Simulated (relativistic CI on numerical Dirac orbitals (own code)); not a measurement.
# Br⁺: one ion under different settings

How much do the settings matter for Br⁺? One ion, several inputs.

Method: Dirac-Coulomb-Breit CI, KLI orbitals optimised for each configuration, model QED (radiative potential, 1s self-energy scaled to tabulated hydrogen-like ionisation energies), numerical settings as typed. Code: relativistic CI on numerical Dirac orbitals (own code) version 3.

## Step 1: The atom as given

```
ion            : Br⁺ (Br II)
nuclear charge : 35
electrons      : 34
isotope        : A = 79
```

## Step 2: The usual input

Settings, as recorded:

```ini
atom Br  Z=35  charge=1  electrons=34
nucleus A=79  rms_radius_fm=4.1629
hamiltonian dirac-coulomb  breit=on  qed=on  c_scale=1
orbitals kli  potential=per-configuration
slater_scale 1
correlation none
mixing on
grid step=0.0125 r_max=74.5
scf mixing=0.4 start=green max_iterations=150 tolerance=2e-08 node_fill=0.05
configurations
  [Ar] 3d10 4s2 4p4
  [Ar] 3d10 4s2 4p3 4d
  [Ar] 3d10 4s 4p5
end
```

Run with:

```bash
> python run_levels.py task.json out
```

task.json lists these runs, among others, and the program works through them in turn.

From the run's result record (rounded, not every field):

```text
{
  "status": "converged",
  "levels [i, E_cm, J2, conf, term, w_term, w_jj]": [
    [0, 0, 4, "4s2 4p4", "3P", 0.9805, 0.7905],
    [1, 3091.0072, 2, "4s2 4p4", "3P", 1, 1],
    [2, 3937.5874, 0, "4s2 4p4", "3P", 0.9806, 0.5301],
    [3, 14519.517, 4, "4s2 4p4", "1D", 0.9805, 0.7905],
    [4, 33655.634, 0, "4s2 4p4", "1S", 0.9806, 0.5301],
    [5, 93369.268, 4, "4s 4p5", "3P*", 0.6045, 0.6045],
    [6, 95456.946, 2, "4s 4p5", "3P*", 0.4893, 0.2919],
    [7, 96319.856, 0, "4s2 4p3 4d", "5D*", 0.5551, 0.5277],
    [8, 97086.552, 6, "4s2 4p3 4d", "5D*", 0.9898, 0.2927],
    [9, 97102.235, 8, "4s2 4p3 4d", "5D*", 0.9909, 0.544],
    [10, 97187.919, 4, "4s2 4p3 4d", "5D*", 0.9685, 0.4025],
    [11, 97481.97, 2, "4s2 4p3 4d", "5D*", 0.8048, 0.4695],
    [12, 98059.547, 0, "4s2 4p3 4d", "5D*", 0.4384, 0.351],
    [13, 107715.76, 4, "4s2 4p3 4d", "3D*", 0.9529, 0.3422],
    "... 16 more rows left out ..."
  ],
  "total_energy [Ha]": -2602.4596159,
  "n_levels_all": 47,
  "overlap": 2.72955e-12,
  "scf_iterations": [11, 13, 11],
  "orbital_energies [Ha]": {"1s": -489.322, "2s": -64.1692, "2p1/2": -57.8199, "2p3/2": -56.0788, "3s": -9.4242, "3p1/2": -7.21102, "3p3/2": -6.96112, "3d3/2": -3.12305, "3d5/2": -3.08339, "4s": -1.28618, "4p1/2": -0.830682, "4p3/2": -0.810682},
  "configurations [conf, odd, states, E_av_Ha, breit_Ha, qed_Ha]": [
    ["4s2 4p4", 0, 15, -2604.584151, 1.293, 0.8681],
    ["4s2 4p3 4d", 1, 200, -2604.051543, 1.292, 0.8681],
    ["4s 4p5", 1, 12, -2604.031479, 1.293, 0.8673]
  ],
  "scf_steps of the first configuration [iteration, E_Ha, residual, outer_eigenvalue_Ha]": [
    [1, -2596.54814, 1.75, -1.303],
    [2, -2603.980476, 0.458, -0.8844],
    [3, -2604.559843, 0.0798, -0.7809],
    [4, -2604.576566, 0.0752, -0.8213],
    [5, -2604.583871, 0.00394, -0.8079],
    [6, -2604.584148, 0.000156, -0.8108],
    [7, -2604.584159, 0.00023, -0.8107],
    [8, -2604.584147, 7.93e-05, -0.8107],
    [9, -2604.584151, 4.48e-06, -0.8107],
    [10, -2604.584151, 6.53e-07, -0.8107],
    [11, -2604.584151, 4.33e-09, -0.8107]
  ]
}
```

Run time: 0.25 s. Hardware: 1 thread of Neoverse-N1, shared host.

## Step 3: Iteration limit 30

Changes to the settings of step 2:

```diff
@@ -8,3 +8,3 @@
 grid step=0.0125 r_max=74.5
-scf mixing=0.4 start=green max_iterations=150 tolerance=2e-08 node_fill=0.05
+scf mixing=0.4 start=green max_iterations=30 tolerance=2e-08 node_fill=0.05
 configurations
```

Result record:

```text
{
  "status": "converged",
  "levels [i, E_cm, J2, conf, term, w_term]": [
    [0, 0, 4, "4s2 4p4", "3P", 0.9805],
    [1, 3091.0072, 2, "4s2 4p4", "3P", 1],
    [2, 3937.5874, 0, "4s2 4p4", "3P", 0.9806],
    [3, 14519.517, 4, "4s2 4p4", "1D", 0.9805],
    [4, 33655.634, 0, "4s2 4p4", "1S", 0.9806],
    [5, 93369.268, 4, "4s 4p5", "3P*", 0.6045],
    [6, 95456.946, 2, "4s 4p5", "3P*", 0.4893],
    [7, 96319.856, 0, "4s2 4p3 4d", "5D*", 0.5551],
    "... 22 more rows left out ..."
  ],
  "total_energy [Ha]": -2602.4596159,
  "n_levels_all": 47,
  "overlap": 2.72955e-12,
  "scf_iterations": [11, 13, 11],
  "orbital_energies [Ha]": {"1s": -489.322, "2s": -64.1692, "2p1/2": -57.8199, "2p3/2": -56.0788, "3s": -9.4242, "3p1/2": -7.21102, "3p3/2": -6.96112, "3d3/2": -3.12305, "3d5/2": -3.08339, "4s": -1.28618, "4p1/2": -0.830682, "4p3/2": -0.810682},
  "configurations [conf, odd, states, E_av_Ha, breit_Ha, qed_Ha]": [
    ["4s2 4p4", 0, 15, -2604.584151, 1.293, 0.8681],
    ["4s2 4p3 4d", 1, 200, -2604.051543, 1.292, 0.8681],
    ["4s 4p5", 1, 12, -2604.031479, 1.293, 0.8673]
  ],
  "scf_steps of the first configuration [iteration, E_Ha, residual, outer_eigenvalue_Ha]": [
    [1, -2596.54814, 1.75, -1.303],
    [2, -2603.980476, 0.458, -0.8844],
    [3, -2604.559843, 0.0798, -0.7809],
    [4, -2604.576566, 0.0752, -0.8213],
    [5, -2604.583871, 0.00394, -0.8079],
    [6, -2604.584148, 0.000156, -0.8108],
    [7, -2604.584159, 0.00023, -0.8107],
    [8, -2604.584147, 7.93e-05, -0.8107],
    [9, -2604.584151, 4.48e-06, -0.8107],
    [10, -2604.584151, 6.53e-07, -0.8107],
    [11, -2604.584151, 4.33e-09, -0.8107]
  ]
}
```

It took 0.26 s on 1 thread of Neoverse-N1, shared host.

## Step 4: Grid step 0.03, potential mixing 0.1

Changes to the settings of step 3:

```diff
@@ -7,4 +7,4 @@
 mixing on
-grid step=0.0125 r_max=74.5
-scf mixing=0.4 start=green max_iterations=30 tolerance=2e-08 node_fill=0.05
+grid step=0.03 r_max=74.5
+scf mixing=0.1 start=green max_iterations=150 tolerance=2e-08 node_fill=0.05
 configurations
```

Result record:

```text
{
  "status": "converged",
  "levels [i, E_cm, J2, conf, term, w_term]": [
    [0, 0, 4, "4s2 4p4", "3P", 0.9805],
    [1, 3091.0052, 2, "4s2 4p4", "3P", 1],
    [2, 3937.5851, 0, "4s2 4p4", "3P", 0.9806],
    [3, 14519.514, 4, "4s2 4p4", "1D", 0.9805],
    [4, 33655.627, 0, "4s2 4p4", "1S", 0.9806],
    [5, 93369.249, 4, "4s 4p5", "3P*", 0.6045],
    [6, 95456.923, 2, "4s 4p5", "3P*", 0.4893],
    [7, 96319.826, 0, "4s2 4p3 4d", "5D*", 0.5552],
    "... 22 more rows left out ..."
  ],
  "total_energy [Ha]": -2602.4594148,
  "n_levels_all": 47,
  "overlap": 1.21133e-09,
  "scf_iterations": [13, 15, 13],
  "orbital_energies [Ha]": {"1s": -489.322, "2s": -64.1691, "2p1/2": -57.8199, "2p3/2": -56.0788, "3s": -9.4242, "3p1/2": -7.21101, "3p3/2": -6.96112, "3d3/2": -3.12305, "3d5/2": -3.08339, "4s": -1.28618, "4p1/2": -0.830682, "4p3/2": -0.810682},
  "configurations [conf, odd, states, E_av_Ha, breit_Ha, qed_Ha]": [
    ["4s2 4p4", 0, 15, -2604.583952, 1.293, 0.8681],
    ["4s2 4p3 4d", 1, 200, -2604.051345, 1.292, 0.8681],
    ["4s 4p5", 1, 12, -2604.03128, 1.293, 0.8673]
  ],
  "scf_steps of the first configuration [iteration, E_Ha, residual, outer_eigenvalue_Ha]": [
    [1, -2596.547947, 1.75, -1.303],
    [2, -2599.070766, 1.46, -1.182],
    [3, -2604.46287, 0.207, -0.7562],
    [4, -2604.456296, 0.214, -0.755],
    [5, -2604.581572, 0.0238, -0.7998],
    [6, -2604.582773, 0.014, -0.8025],
    [7, -2604.584049, 0.00247, -0.8114],
    [8, -2604.584023, 0.00187, -0.8113],
    [9, -2604.583938, 0.000291, -0.8106],
    [10, -2604.583943, 0.000177, -0.8106],
    [11, -2604.583952, 7.11e-07, -0.8107],
    [12, -2604.583952, 5.61e-07, -0.8107],
    [13, -2604.583952, 1.14e-08, -0.8107]
  ]
}
```

Wall time 0.14 s (1 thread of Neoverse-N1, shared host).

## Step 5: Speed-of-light factor 10

Settings, as recorded:

```ini
atom Br  Z=35  charge=1  electrons=34
nucleus A=79  rms_radius_fm=4.1629
hamiltonian dirac-coulomb  breit=on  qed=on  c_scale=10
orbitals kli  potential=per-configuration
slater_scale 1
correlation none
mixing on
grid step=0.0125 r_max=74.5
scf mixing=0.4 start=green max_iterations=150 tolerance=2e-08 node_fill=0.05
configurations
  [Ar] 3d10 4s2 4p4
  [Ar] 3d10 4s2 4p3 4d
  [Ar] 3d10 4s 4p5
end
```

Result record:

```text
{
  "status": "converged",
  "levels [i, E_cm, J2, conf, term, w_term]": [
    [0, 0, 4, "4s2 4p4", "3P", 1],
    [1, 27.670593, 2, "4s2 4p4", "3P", 1],
    [2, 41.424328, 0, "4s2 4p4", "3P", 1],
    [3, 12536.496, 4, "4s2 4p4", "1D", 1],
    [4, 31320.495, 0, "4s2 4p4", "1S", 1],
    [5, 88462.72, 4, "4s 4p5", "3P*", 0.6609],
    [6, 88488.026, 2, "4s 4p5", "3P*", 0.6609],
    [7, 88500.727, 0, "4s 4p5", "3P*", 0.6608],
    "... 22 more rows left out ..."
  ],
  "total_energy [Ha]": -2571.6856779,
  "n_levels_all": 47,
  "overlap": 2.80536e-12,
  "scf_iterations": [11, 13, 11],
  "orbital_energies [Ha]": {"1s": -481.182, "2s": -62.3303, "2p1/2": -56.2251, "2p3/2": -56.2083, "3s": -9.12353, "3p1/2": -6.98187, "3p3/2": -6.97948, "3d3/2": -3.16117, "3d5/2": -3.16077, "4s": -1.25856, "4p1/2": -0.817774, "4p3/2": -0.817581},
  "configurations [conf, odd, states, E_av_Ha, breit_Ha, qed_Ha]": [
    ["4s2 4p4", 0, 15, -2572.304049, 0.0127, 0.6343],
    ["4s2 4p3 4d", 1, 200, -2571.774413, 0.0127, 0.6343],
    ["4s 4p5", 1, 12, -2571.779022, 0.0127, 0.6338]
  ],
  "scf_steps of the first configuration [iteration, E_Ha, residual, outer_eigenvalue_Ha]": [
    [1, -2565.209242, 1.67, -1.285],
    [2, -2571.777223, 0.443, -0.8868],
    [3, -2572.286047, 0.0676, -0.7876],
    [4, -2572.298344, 0.0669, -0.8267],
    [5, -2572.30372, 0.00429, -0.8148],
    [6, -2572.30407, 0.000647, -0.8178],
    [7, -2572.304059, 0.000258, -0.8177],
    [8, -2572.304045, 9.44e-05, -0.8175],
    [9, -2572.304049, 2.1e-06, -0.8176],
    [10, -2572.304049, 6.32e-08, -0.8176],
    [11, -2572.304049, 2.35e-09, -0.8176]
  ]
}
```

It took 0.26 s on 1 thread of Neoverse-N1, shared host.

With a scaled speed of light this is not the real ion; the QED potentials keep the true α and change only through the orbitals.

## Step 6: Nuclear radius 4.5792

Changes to the settings of step 5:

```diff
@@ -1,4 +1,4 @@
 atom Br  Z=35  charge=1  electrons=34
-nucleus A=79  rms_radius_fm=4.1629
-hamiltonian dirac-coulomb  breit=on  qed=on  c_scale=10
+nucleus A=79  rms_radius_fm=4.5792
+hamiltonian dirac-coulomb  breit=on  qed=on  c_scale=1
 orbitals kli  potential=per-configuration
```

Result record:

```text
{
  "status": "converged",
  "levels [i, E_cm, J2, conf, term, w_term]": [
    [0, 0, 4, "4s2 4p4", "3P", 0.9805],
    [1, 3091.0048, 2, "4s2 4p4", "3P", 1],
    [2, 3937.5849, 0, "4s2 4p4", "3P", 0.9806],
    [3, 14519.519, 4, "4s2 4p4", "1D", 0.9805],
    [4, 33655.642, 0, "4s2 4p4", "1S", 0.9806],
    [5, 93368.856, 4, "4s 4p5", "3P*", 0.6045],
    [6, 95456.625, 2, "4s 4p5", "3P*", 0.4893],
    [7, 96319.721, 0, "4s2 4p3 4d", "5D*", 0.555],
    "... 22 more rows left out ..."
  ],
  "total_energy [Ha]": -2602.4555549,
  "n_levels_all": 47,
  "overlap": 2.7301e-12,
  "scf_iterations": [11, 13, 11],
  "orbital_energies [Ha]": {"1s": -489.32, "2s": -64.169, "2p1/2": -57.82, "2p3/2": -56.0789, "3s": -9.42417, "3p1/2": -7.21102, "3p3/2": -6.96113, "3d3/2": -3.12305, "3d5/2": -3.08339, "4s": -1.28618, "4p1/2": -0.830683, "4p3/2": -0.810683},
  "configurations [conf, odd, states, E_av_Ha, breit_Ha, qed_Ha]": [
    ["4s2 4p4", 0, 15, -2604.580053, 1.293, 0.868],
    ["4s2 4p3 4d", 1, 200, -2604.047445, 1.292, 0.8681],
    ["4s 4p5", 1, 12, -2604.027384, 1.293, 0.8673]
  ],
  "scf_steps of the first configuration [iteration, E_Ha, residual, outer_eigenvalue_Ha]": [
    [1, -2596.544066, 1.75, -1.303],
    [2, -2603.97638, 0.458, -0.8844],
    [3, -2604.555745, 0.0798, -0.7809],
    [4, -2604.572468, 0.0752, -0.8213],
    [5, -2604.579774, 0.00394, -0.8079],
    [6, -2604.580051, 0.000156, -0.8108],
    [7, -2604.580062, 0.00023, -0.8107],
    [8, -2604.580049, 7.93e-05, -0.8107],
    [9, -2604.580053, 4.48e-06, -0.8107],
    [10, -2604.580053, 6.53e-07, -0.8107],
    [11, -2604.580053, 4.33e-09, -0.8107]
  ]
}
```

It took 0.25 s on 1 thread of Neoverse-N1, shared host.

The changed nuclear radius is not that of the isotope named.

## Step 7: Comparison

| setting | total energy less usual (Ha) | largest shift of a level among the lowest eight of both runs, same label and place (cm⁻¹) | SCF iterations | time | lowest level | kind of change |
| --- | --- | --- | --- | --- | --- | --- |
| usual | 0 | 0 | 35 | 0.25 s | 4p4 3P2 | - |
| iteration limit 30 | 0 | 0 | 35 | 0.26 s | 4p4 3P2 | numerical |
| grid step 0.03, potential mixing 0.1 | 0.000201 | 0.0309 | 41 | 0.14 s | 4p4 3P2 | numerical |
| speed-of-light factor 10 | 30.8 | 6970 | 35 | 0.26 s | 4p4 3P2 | unphysical constant |
| nuclear radius 4.5792 | 0.00406 | 0.412 | 35 | 0.25 s | 4p4 3P2 | unphysical constant |

## Step 8: Results

```
                    quantity          value
lowest level, usual settings        4p4 3P2
                total energy  -2602.4596 Ha
            first excitation    3091.0 cm⁻¹
```

Among the runs whose levels can be followed, they move most under «speed-of-light factor 10» (unphysical constant), by up to 6970 cm⁻¹. No visible change in the result comes from «iteration limit 30». Only the listed configurations are in the model. Near neutrality, missing correlation can shift configurations against each other by thousands of cm⁻¹.
